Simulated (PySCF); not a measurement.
**C₇H₇FO: runs on many settings**

Aim: see how C₇H₇FO (`Oc1ccc(CF)cc1`) answers to the choice of functional, basis, grid and SCF options.

Programs: PySCF 2.14.0, with density-fitted response routines of our own. Each step states its level of theory. These are calculated values for one molecule, in the gas phase or a continuum, unless marked as measured. Atoms are numbered from 0 throughout.

### 1 The starting structure

16 atoms, charge 0, multiplicity 1; geometry from: GFN2-xTB.

Bonds of the start (Å): O0–C1 1.36, C1–C2 1.39, C2–C3 1.38, C3–C4 1.39, C4–C5 1.50, C5–F6 1.37, C4–C7 1.39, C7–C8 1.38, C8–C1 1.39, O0–H9 0.96, C2–H10 1.08, C3–H11 1.08, C5–H12 1.10, C5–H13 1.10, C7–H14 1.08, C8–H15 1.08.

### 2 Spin-spin couplings: OLYP/6-31G*

What the job is given:

```
{"job": {"kind": "j", "xc": "OLYP", "basis": "6-31G*", "scf": {"aux": "def2-qzvpp-jkfit"}}, "charge": 0, "multiplicity": 1}
O     -3.175685     0.278206     0.157456
C     -1.823627     0.155796     0.088589
C     -1.211147    -0.982634    -0.424407
C      0.166654    -1.065992    -0.476175
C      0.954446    -0.017355    -0.019531
C      2.452125    -0.141175    -0.092241
F      3.088676     0.972271     0.392675
C      0.339366     1.117068     0.491963
C     -1.037576     1.206930     0.547907
H     -3.595445    -0.518861    -0.188334
H     -1.817082    -1.803985    -0.783637
H      0.634289    -1.954622    -0.875229
H      2.786981    -0.266225    -1.129932
H      2.807440    -0.990169     0.505891
H      0.945237     1.935664     0.848369
H     -1.522250     2.084026     0.945225
```

Level: OLYP/6-31G* indirect spin-spin coupling, non-relativistic, gas phase.

Run with:

```bash
OMP_NUM_THREADS=1 python probes_run.py task.json out
```

The driver reads the jobs from task.json and runs them one after another.

The program printed:

```text
final grid: 138872 points
cycle   1  E = -445.6943392271  dE =  1.333e+00  |g| = 8.602e-01  |ddm| = 4.167e+00
cycle   2  E = -445.4534685888  dE =  2.409e-01  |g| = 1.418e+00  |ddm| = 2.376e+00
cycle   3  E = -445.8331558501  dE = -3.797e-01  |g| = 2.385e-01  |ddm| = 1.606e+00
cycle   4  E = -445.8466303728  dE = -1.347e-02  |g| = 7.365e-02  |ddm| = 3.409e-01
cycle   5  E = -445.8476473912  dE = -1.017e-03  |g| = 4.156e-02  |ddm| = 1.147e-01
cycle   6  E = -445.8481249743  dE = -4.776e-04  |g| = 9.720e-03  |ddm| = 5.390e-02
cycle   7  E = -445.8481478283  dE = -2.285e-05  |g| = 4.364e-03  |ddm| = 1.389e-02
cycle   8  E = -445.8481523312  dE = -4.503e-06  |g| = 7.436e-04  |ddm| = 4.698e-03
cycle   9  E = -445.8481524224  dE = -9.126e-08  |g| = 3.950e-04  |ddm| = 1.187e-03
cycle  10  E = -445.8481524657  dE = -4.326e-08  |g| = 1.192e-04  |ddm| = 5.445e-04
cycle  11  E = -445.8481524694  dE = -3.712e-09  |g| = 2.366e-05  |ddm| = 1.579e-04
cycle  12  E = -445.8481524695  dE = -9.641e-11  |g| = 1.256e-05  |ddm| = 3.576e-05
converged SCF energy = -445.8481524695

Indirect spin-spin couplings (Hz)
  i      j    bonds     total        FC       PSO       DSO        SD
  0 O    9 H    1    -66.534   -56.258    -9.784    -0.492         -
  0 O   10 H    3     -0.957    -1.238     0.254     0.028         -
  0 O   12 H    6     -0.233    -0.287    -0.056     0.110         -
  0 O   13 H    6     -0.233    -0.287    -0.056     0.110         -
  0 O   14 H    4     -1.256    -1.316    -0.112     0.172         -
  0 O   15 H    3     -1.388    -1.527     0.180    -0.041         -
  1 C    6 F    5      0.427     0.545     0.069    -0.154    -0.033
  1 C    9 H    2     -2.384    -1.457    -0.457    -0.470         -
  1 C   10 H    2     -3.388    -2.362    -0.866    -0.160         -
  1 C   11 H    3      6.441     6.669     0.173    -0.400         -
  1 C   12 H    5      1.561     1.636     0.096    -0.171         -
  1 C   13 H    5      1.564     1.639     0.096    -0.171         -
  1 C   14 H    3      7.413     7.636     0.161    -0.385         -
  1 C   15 H    2     -4.756    -3.740    -0.869    -0.147         -
  2 C    6 F    4      2.063     1.201     0.764    -0.227     0.325
  2 C    9 H    3      1.272     1.727    -0.657     0.203         -
  2 C   10 H    1    146.839   145.355     0.390     1.094         -
  2 C   11 H    2     -1.845    -0.716    -0.868    -0.262         -
  2 C   12 H    4     -1.409    -1.335     0.110    -0.183         -
  2 C   13 H    4     -1.412    -1.339     0.110    -0.183         -
  2 C   14 H    4     -1.725    -1.564     0.242    -0.403         -
  2 C   15 H    3      3.399     3.592     0.299    -0.492         -
  3 C    6 F    3      4.292     5.195    -0.930    -0.271     0.298
  3 C    9 H    4     -0.367    -0.270     0.157    -0.255         -
  3 C   10 H    2     -2.846    -1.687    -0.891    -0.267         -
  3 C   11 H    1    147.132   145.934     0.131     1.067         -
  3 C   12 H    3      2.396     2.483    -0.161     0.073         -
  3 C   13 H    3      2.386     2.474    -0.160     0.072         -
  3 C   14 H    3      5.727     5.982     0.212    -0.467         -
  3 C   15 H    4     -1.309    -1.156     0.266    -0.419         -
  4 C    6 F    2     17.737    17.565    -0.914     0.081     1.005
  4 C    9 H    5     -0.458    -0.320     0.149    -0.287         -
  4 C   10 H    3      4.963     5.264     0.117    -0.418         -
  4 C   11 H    2     -1.704    -0.588    -0.943    -0.174         -
  4 C   12 H    2     -2.666    -2.584    -0.145     0.063         -
  4 C   13 H    2     -2.661    -2.579    -0.144     0.063         -
  4 C   14 H    2     -2.378    -1.298    -0.949    -0.132         -
  4 C   15 H    3      5.662     5.939     0.142    -0.420         -
  5 C    6 F    1   -208.626  -244.706    20.808     0.843    14.430
  5 C   10 H    4      0.553     0.610     0.179    -0.236         -
  5 C   11 H    3      4.802     4.615    -0.028     0.215         -
  5 C   12 H    1    157.011   156.263    -0.375     1.122         -
  5 C   13 H    1    157.018   156.270    -0.374     1.122         -
  5 C   14 H    3      2.991     2.982    -0.024     0.033         -
  5 C   15 H    4      0.251     0.362     0.170    -0.281         -
  6 F    7 C    3     10.869    12.665    -1.966     0.161     0.008
  6 F    8 C    4      2.207     2.229     0.033    -0.155     0.100
  6 F    9 H    7     -0.191     0.136     0.453    -0.803     0.023
  6 F   10 H    5      1.001     1.178     0.735    -1.007     0.096
  6 F   11 H    4     -1.750    -0.613    -0.188    -1.052     0.103
  6 F   12 H    2     44.359    40.322     8.096    -0.949    -3.110
  6 F   13 H    2     44.389    40.357     8.091    -0.948    -3.111
  6 F   14 H    4      2.267     2.592    -1.755     1.495    -0.064
  7 C    9 H    4      1.260     1.437     0.261    -0.437         -
  7 C   10 H    4     -1.093    -0.942     0.260    -0.411         -
  7 C   11 H    3      5.419     5.693     0.198    -0.472         -
  7 C   12 H    3      2.450     2.591     0.127    -0.269         -
  7 C   13 H    3      2.449     2.590     0.127    -0.268         -
  7 C   14 H    1    153.741   152.690    -0.077     1.127         -
  7 C   15 H    2     -1.901    -0.750    -0.877    -0.274         -
  8 C    9 H    3      7.222     7.709     0.241    -0.728         -
  8 C   10 H    3      2.907     3.096     0.301    -0.490         -
  8 C   11 H    4     -1.824    -1.647     0.237    -0.414         -
  8 C   12 H    4     -1.323    -1.207     0.145    -0.261         -
  8 C   13 H    4     -1.328    -1.212     0.145    -0.260         -
  8 C   14 H    2     -1.027     0.077    -0.869    -0.235         -
  8 C   15 H    1    152.754   151.480     0.195     1.078         -
  9 H   10 H    4      0.756    -0.050    -1.641     2.446         -
  9 H   11 H    5     -0.198     0.152     0.491    -0.841         -
  9 H   12 H    7     -0.493    -0.208     0.449    -0.735         -
  9 H   13 H    7     -0.495    -0.209     0.449    -0.735         -
  9 H   15 H    4     -1.169    -0.108     1.654    -2.715         -
 10 H   11 H    3      7.936     8.284    -0.187    -0.161         -
 10 H   14 H    5     -0.334     0.400     1.058    -1.793         -
 10 H   15 H    4      1.909     2.707     1.163    -1.961         -
 11 H   12 H    4     -0.516    -0.792    -0.616     0.892         -
 11 H   13 H    4     -0.516    -0.790    -0.614     0.888         -
 11 H   14 H    4      1.319     2.099     1.105    -1.885         -
 11 H   15 H    5     -0.223     0.526     1.080    -1.829         -
 12 H   13 H    2    -14.330   -13.452     1.023    -1.901         -
 12 H   14 H    4     -1.701    -1.196     0.695    -1.200         -
 13 H   14 H    4     -1.703    -1.199     0.692    -1.196         -
 14 H   15 H    3      8.489     8.810    -0.188    -0.133         -
```

It took 23 s on 1 thread of Intel Xeon Platinum 8488C, shared host.

This basis has no tight s functions, so the Fermi-contact terms are rough.

Beyond four bonds or across contacts, the largest of 1 Hz or more: C1–H13 1.6 Hz, C1–H12 1.6 Hz, F6–H10 1.0 Hz.

Couplings of 1 Hz or more over one to four bonds, nine at most for each number, with means over like pairs (isotopes 13C, 19F, 1H, 17O):

| pair | bonds | J (Hz) | Fermi contact (Hz) | dihedral (°) |
| --- | --- | --- | --- | --- |
| C5–F6 | 1 | -208.6 | -244.7 | – |
| C5–H12 | 1 | 157.0 | 156.3 | – |
| C3–H11 | 1 | 150.4 | 149.3 | – |
| C2–H10 | 1 | 149.8 | 148.4 | – |
| O0–H9 | 1 | -66.5 | -56.3 | – |
| F6–H12 | 2 | 44.4 | 40.3 | – |
| C4–F6 | 2 | 17.7 | 17.6 | – |
| H12–H13 | 2 | -14.3 | -13.5 | – |
| C1–H10 | 2 | -4.1 | -3.1 | – |
| C4–H12 | 2 | -2.7 | -2.6 | – |
| C1–H9 | 2 | -2.4 | -1.5 | – |
| C3–H10 | 2 | -2.4 | -1.2 | – |
| C4–H11 | 2 | -2.0 | -0.9 | – |
| C2–H11 | 2 | -1.4 | -0.3 | – |
| H10–H11 | 3 | 8.2 | 8.5 | 0 |
| C3–F6 | 3 | 7.6 | 8.9 | – |
| C1–H11 | 3 | 6.9 | 7.2 | 180 |
| C3–H14 | 3 | 5.6 | 5.8 | -180 |
| C4–H10 | 3 | 5.3 | 5.6 | 180 |
| C2–H9 | 3 | 4.2 | 4.7 | – |
| C5–H11 | 3 | 3.9 | 3.8 | 0 |
| C2–H15 | 3 | 3.2 | 3.3 | -180 |
| C3–H12 | 3 | 2.4 | 2.5 | – |
| C2–F6 | 4 | 2.1 | 1.7 | – |
| H10–H15 | 4 | 1.9 | 2.7 | – |
| C2–H14 | 4 | -1.8 | -1.6 | – |
| C2–H12 | 4 | -1.4 | -1.3 | – |
| H11–H14 | 4 | 1.3 | 2.1 | – |
| C3–H15 | 4 | -1.2 | -1.0 | – |
| H11–H12 | 4 | -1.1 | -1.0 | – |

Means hide unlike values in this fixed geometry: C3–F6 from 4.3 to 10.9 Hz; C2–H9 from 1.3 to 7.2 Hz. They hold only if the pairs exchange fast.

The spin-dipole term was solved for some atoms only; pairs without it lack that part.

The response was solved for the nuclei of F, H alone, so couplings that need other nuclei can be missing.

Quadrupole couplings from the field gradients of the same density:

| atom | isotope | eQq/h (MHz) | η |
| --- | --- | --- | --- |
| O0 | 17O | -9.677 | 0.86 |

### 3 Ultraviolet spectrum: PBE0/def2-SVPD

The job, as its differences from that of step 2:

```diff
@@ -1,2 +1,2 @@
-{"job": {"kind": "j", "xc": "OLYP", "basis": "6-31G*", "scf": {"aux": "def2-qzvpp-jkfit"}}, "charge": 0, "multiplicity": 1}
+{"job": {"kind": "uv", "xc": "PBE0", "basis": "def2-SVPD", "nstates": 25, "ntriplets": 5, "tda": false, "scf": {"guess": "1e", "max_cycle": 64}}, "charge": 2, "multiplicity": 1}
 O     -3.175685     0.278206     0.157456
```

With the program's defaults for keys left out, this is: TDDFT PBE0/def2-SVPD, vertical, gas phase, core orbitals frozen in the response.

The program printed:

```text
final grid: 138872 points
cycle   1  E = -350.5471804562  dE =  3.400e+01  |g| = 1.099e+01  |ddm| = 5.533e+02
cycle   2  E = -335.0638723899  dE =  1.548e+01  |g| = 1.561e+01  |ddm| = 6.212e+02
cycle   3  E = -409.8328962706  dE = -7.477e+01  |g| = 9.950e+00  |ddm| = 3.904e+02
cycle   4  E = -411.5058404437  dE = -1.673e+00  |g| = 8.306e+00  |ddm| = 8.968e+01
cycle   5  E = -435.8767575338  dE = -2.437e+01  |g| = 4.978e+00  |ddm| = 7.566e+01
cycle   6  E = -435.9334569623  dE = -5.670e-02  |g| = 4.403e+00  |ddm| = 2.362e+01
cycle   7  E = -442.3756116876  dE = -6.442e+00  |g| = 2.664e+00  |ddm| = 1.250e+01
cycle   8  E = -443.9065016619  dE = -1.531e+00  |g| = 1.184e+00  |ddm| = 1.099e+01
cycle   9  E = -444.2152487804  dE = -3.087e-01  |g| = 7.406e-01  |ddm| = 4.518e+00
cycle  10  E = -444.3577647689  dE = -1.425e-01  |g| = 2.391e-01  |ddm| = 2.202e+00
cycle  11  E = -444.3717462466  dE = -1.398e-02  |g| = 7.855e-02  |ddm| = 7.252e-01
cycle  12  E = -444.3730836923  dE = -1.337e-03  |g| = 2.950e-02  |ddm| = 2.764e-01
cycle  13  E = -444.3732684496  dE = -1.848e-04  |g| = 7.116e-03  |ddm| = 8.268e-02
cycle  14  E = -444.3732831757  dE = -1.473e-05  |g| = 4.647e-03  |ddm| = 2.303e-02
cycle  15  E = -444.3732881870  dE = -5.011e-06  |g| = 2.252e-03  |ddm| = 1.272e-02
cycle  16  E = -444.3732898747  dE = -1.688e-06  |g| = 1.466e-03  |ddm| = 7.952e-03
cycle  17  E = -444.3732906133  dE = -7.385e-07  |g| = 7.775e-04  |ddm| = 5.719e-03
cycle  18  E = -444.3732908805  dE = -2.672e-07  |g| = 2.760e-04  |ddm| = 4.484e-03
cycle  19  E = -444.3732909149  dE = -3.443e-08  |g| = 1.056e-04  |ddm| = 1.753e-03
cycle  20  E = -444.3732909188  dE = -3.909e-09  |g| = 2.864e-05  |ddm| = 7.939e-04
cycle  21  E = -444.3732909190  dE = -1.698e-10  |g| = 1.667e-05  |ddm| = 2.457e-04
converged SCF energy = -444.3732909190

Static polarisability (au): isotropic 94.537, principal 42.411 71.725 169.475

Singlet excitations
state   eV       nm        f      main configurations
  1   0.7750   1599.8   0.00024   H->L 1.00
  2   2.0299    610.8   0.00057   H-2->L 0.99
  3   2.6312    471.2   0.18425   H-1->L 0.95
  4   2.8154    440.4   0.00001   H-3->L 0.99
  5   3.9265    315.8   0.00014   H-5->L 0.98
  6   4.2070    294.7   0.17200   H-4->L 0.88
  7   4.4785    276.8   0.00092   H-6->L 0.97
  8   5.0124    247.4   0.00015   H-7->L 0.99
  9   5.4506    227.5   0.00048   H-9->L 0.79, H-8->L 0.20
 10   5.6053    221.2   0.00069   H-8->L 0.76, H-9->L 0.20
 11   6.3393    195.6   0.08674   H-10->L 0.84
 12   6.5809    188.4   0.22197   H-11->L 0.53, H->L+1 0.35
 13   6.6800    185.6   0.12702   H->L+2 0.36, H-11->L 0.34, H->L+1 0.23
 14   6.8794    180.2   0.00147   H-12->L 0.91
 15   7.1269    174.0   0.07214   H-1->L+1 0.70, H->L+1 0.12, H-10->L 0.09
 16   7.2325    171.4   0.09586   H-1->L+2 0.63, H->L+2 0.21, H-1->L+1 0.11
 17   7.2368    171.3   0.00041   H-13->L 0.74, H-2->L+1 0.19
 18   7.3673    168.3   0.00157   H-2->L+1 0.78, H-13->L 0.17
 19   7.4909    165.5   0.23271   H-1->L+2 0.29, H->L+2 0.29, H->L+1 0.17
 20   7.5006    165.3   0.00010   H-2->L+2 0.95
 21   7.9612    155.7   0.00221   H-3->L+1 0.97
 22   8.1097    152.9   0.00360   H-3->L+2 0.98
 23   8.7279    142.1   0.00019   H-14->L 0.95
 24   8.8344    140.3   0.03439   H-4->L+1 0.89
 25   8.9730    138.2   0.01955   H-4->L+2 0.88

Triplet excitations (Tamm-Dancoff, eV): 0.0977 1.1950 1.7734 2.3602 2.5376
```

Wall time 85 s (1 thread of Intel Xeon Platinum 8488C, shared host); peak memory 0.98 GiB.

A normal end doesn't make this result sound: the charge was changed to 2, at the geometry of the original.

### 4 Ultraviolet spectrum: PBE0/6-31++G** in methanol

The job, as its differences from that of step 3:

```diff
@@ -1,2 +1,2 @@
-{"job": {"kind": "uv", "xc": "PBE0", "basis": "def2-SVPD", "nstates": 25, "ntriplets": 5, "tda": false, "scf": {"guess": "1e", "max_cycle": 64}}, "charge": 2, "multiplicity": 1}
+{"job": {"kind": "uv", "xc": "PBE0", "basis": "6-31++G**", "solvent": "methanol", "nstates": 3, "ntriplets": 5, "tda": false, "scf": {"guess": "sap"}}, "charge": 0, "multiplicity": 1}
 O     -3.175685     0.278206     0.157456
```

Method: TDDFT PBE0/6-31++G**, vertical, IEF-PCM methanol (non-equilibrium linear response), core orbitals frozen in the response.

The program printed:

```text
final grid: 138872 points
cycle   1  E = -408.1843577011  dE =  3.091e+01  |g| = 7.964e+00  |ddm| = 1.535e+04
cycle   2  E = -340.4567261290  dE =  6.773e+01  |g| = 1.325e+01  |ddm| = 1.460e+04
cycle   3  E = -442.1262430643  dE = -1.017e+02  |g| = 3.655e+00  |ddm| = 1.344e+03
cycle   4  E = -442.2526814180  dE = -1.264e-01  |g| = 3.318e+00  |ddm| = 4.317e+01
cycle   5  E = -445.1390101269  dE = -2.886e+00  |g| = 1.414e+00  |ddm| = 6.427e+01
cycle   6  E = -445.4656252102  dE = -3.266e-01  |g| = 5.976e-01  |ddm| = 1.016e+01
cycle   7  E = -445.5391952104  dE = -7.357e-02  |g| = 2.761e-01  |ddm| = 8.022e+00
cycle   8  E = -445.5523487538  dE = -1.315e-02  |g| = 1.513e-01  |ddm| = 1.304e+00
cycle   9  E = -445.5577490299  dE = -5.400e-03  |g| = 3.414e-02  |ddm| = 9.432e-01
cycle  10  E = -445.5579844176  dE = -2.354e-04  |g| = 1.567e-02  |ddm| = 3.121e-01
cycle  11  E = -445.5580435052  dE = -5.909e-05  |g| = 3.280e-03  |ddm| = 6.132e-02
cycle  12  E = -445.5580461431  dE = -2.638e-06  |g| = 8.288e-04  |ddm| = 2.941e-02
cycle  13  E = -445.5580462880  dE = -1.449e-07  |g| = 4.139e-04  |ddm| = 5.234e-03
cycle  14  E = -445.5580463235  dE = -3.553e-08  |g| = 3.170e-05  |ddm| = 2.270e-03
cycle  15  E = -445.5580463237  dE = -2.660e-10  |g| = 2.858e-05  |ddm| = 2.988e-04
converged SCF energy = -445.5580463237

Static polarisability (au): isotropic 111.414, principal 68.612 123.406 142.222

Singlet excitations
state   eV       nm        f      main configurations
  1   5.0813    244.0   0.05370   H->L 0.85, H-1->L+1 0.12
  2   5.5860    222.0   0.00099   H->L+2 0.96
  3   5.8003    213.8   0.12327   H->L+1 0.79, H-1->L 0.17

Triplet excitations (Tamm-Dancoff, eV): 3.9939 4.2061 4.7223 5.5382 5.6006
```

Run time: 40 s. Hardware: 1 thread of Intel Xeon Platinum 8488C, shared host; peak memory 1.1 GiB.

Frontier orbitals and where they lie:

| orbital | eV | atoms |
| --- | --- | --- |
| HOMO−3 | -9.54 | C4 12 %, C7 10 %, F6 10 % |
| HOMO−2 | -9.38 | O0 21 %, F6 13 %, C7 12 % |
| HOMO−1 | -7.47 | C2 26 %, C7 25 %, C3 23 % |
| HOMO | -6.45 | C4 24 %, C1 18 %, O0 18 % |
| LUMO | -0.33 | C3 29 %, C8 25 %, C2 20 % |
| LUMO+1 | 0.07 | C4 27 %, C1 26 %, C7 15 % |
| LUMO+2 | 0.12 | H10 15 %, H9 14 %, H15 11 % |

With each of the 3 states as a Gaussian band of 0.4 eV half-width at 1/e, the curve within the window shown has maxima at 214 nm (ε 5,100) L/(mol cm). Beyond the last state computed it falls off for lack of states. The curve at chosen wavelengths:

```csv
nm,ε (L/mol/cm)
203,2855
206,3799
209,4571
212,5024
215,5096
218,4834
221,4357
223,3992
226,3472
229,3058
232,2782
235,2624
238,2536
241,2466
244,2370
247,2225
250,2027
253,1786
256,1521
258,1342
261,1082
264,846
267,643
270,475
273,343
276,241
```

Ground-state properties from the same run:

| property | computed |
| --- | --- |
| dipole moment (D) | 4.05 |
| polarisability (Å³) | 16.51 |
| HOMO–LUMO gap (eV) | 6.12 |
| −ε(HOMO) (eV) | 6.45 |

(Continued in part 2 of 2.)
